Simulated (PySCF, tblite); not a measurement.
# C6H5BrO2: geometry, infrared bands and NMR shifts

What infrared bands and NMR shifts should C6H5BrO2 (`C[C@H]1C(=O)C=C(Br)C1=O`) show?

Computed with tblite 0.8.0 and PySCF 2.14.0, with density-fitted response routines of our own, on a single molecule in the gas phase. Atoms count from 0, in the outputs and in this text.

## Step 1: Starting geometry

14 atoms, charge 0, multiplicity 1; geometry from: force field or distance geometry start.

Bonds of the start (Å): C0–C1 1.47, C1–C2 1.50, C2–O3 1.26, C2–C4 1.45, C4–C5 1.34, C5–Br6 1.93, C5–C7 1.47, C7–O8 1.26, C7–C1 1.51, C0–H9 1.10, C0–H10 1.13, C0–H11 1.13, C1–H12 1.11, C4–H13 1.10.

## Step 2: Optimising the geometry with GFN2-xTB

What the job is given:

```
{"job": {"kind": "relax", "xc": "GFN2-xTB", "basis": "xTB"}, "charge": 0, "multiplicity": 1}
C     -1.850000    -0.477000    -0.183800
C     -0.480300     0.017300    -0.407800
C     -0.022400     1.082200     0.549000
O     -0.736500     1.842400     1.263900
C      1.427700     1.074700     0.446700
C      1.806100    -0.152200     0.049500
Br     3.634600    -0.710700    -0.245900
C      0.607600    -0.981600    -0.102500
O      0.533800    -2.232000    -0.012600
H     -2.071400    -0.939700     0.786900
H     -2.090600    -1.203200    -1.010600
H     -2.534200     0.413200    -0.339100
H     -0.326300     0.340600    -1.454300
H      2.101000     1.925700     0.638400
```

Run with:

```
$ OMP_NUM_THREADS=1 python probes_run.py task.json out
```

The driver reads the jobs from task.json and runs them one after another.

**Question.** This job is followed by: GFN2-xTB harmonic vibrations, gas phase; GIAO PBE0/pcSseg-1 NMR shielding, non-relativistic, gas phase. What will the session give for the following? strongest single infrared mode (GFN2-xTB); zero-point energy (GFN2-xTB); ¹³C shifts against TMS (PBE0/pcSseg-1); ¹H shifts against TMS (PBE0/pcSseg-1, means over atoms taken as alike); ¹⁷O shifts against H2O (PBE0/pcSseg-1); ⁷⁹Br shifts against HBr (PBE0/pcSseg-1); surface potential, least and greatest.

As calculated:

| quantity | value |
| --- | --- |
| strongest single infrared mode (GFN2-xTB) | 1770 cm⁻¹, 608 km/mol |
| zero-point energy (GFN2-xTB) | 59.2 kcal/mol |
| ¹³C shifts against TMS (PBE0/pcSseg-1) | 204.7, 202.9, 173.5, 155.6, 49.6, 15.2 ppm |
| ¹H shifts against TMS (PBE0/pcSseg-1, means over atoms taken as alike) | 7.50, 2.59, 1.31 ppm |
| ¹⁷O shifts against H2O (PBE0/pcSseg-1) | 669.1, 662.1 ppm |
| ⁷⁹Br shifts against HBr (PBE0/pcSseg-1) | 534 ppm |
| surface potential, least and greatest | -1.32 V and 1.38 V |

Relaxing lowered the energy by 0.730 eV in 54 steps; the close pair that moved most is C5–Br6, from 1.935 to 1.866 Å. No mode is imaginary among the 36: a minimum at this level. The strongest single mode, at 1770 cm⁻¹, moves mainly C2 and O3. Unscaled tight-binding wavenumbers are off by several per cent, some by more. Its intensities can rank the bands wrongly. C5 stands next to heavy halogen, whose spin-orbit shielding this run leaves out, so the computed shift lies too far downfield, most of all for carbon beside Br or I. The most deshielded hydrogen is H13 (hydrogen on a β carbon of a C=C–C=O unit), at 7.50 ppm: attached to an sp2 carbon and in the plane of the double bond. By nearest atom (PBE0/pcSseg-1), the HOMO sits on O3 40 %; O8 23 % and the LUMO on C4, C5 about 19 % each; O3, O8 about 13 % each. Spin-orbit coupling is left out, which matters for shieldings and couplings at and beside the heavy atoms.

Wall-clock with 14 atoms in the input: PBE0/pcSseg-1 NMR shielding in PySCF, 45 s, on one thread of AMD EPYC 7B13. Time covers all that its run computed. The hosts were shared, so times are rough.
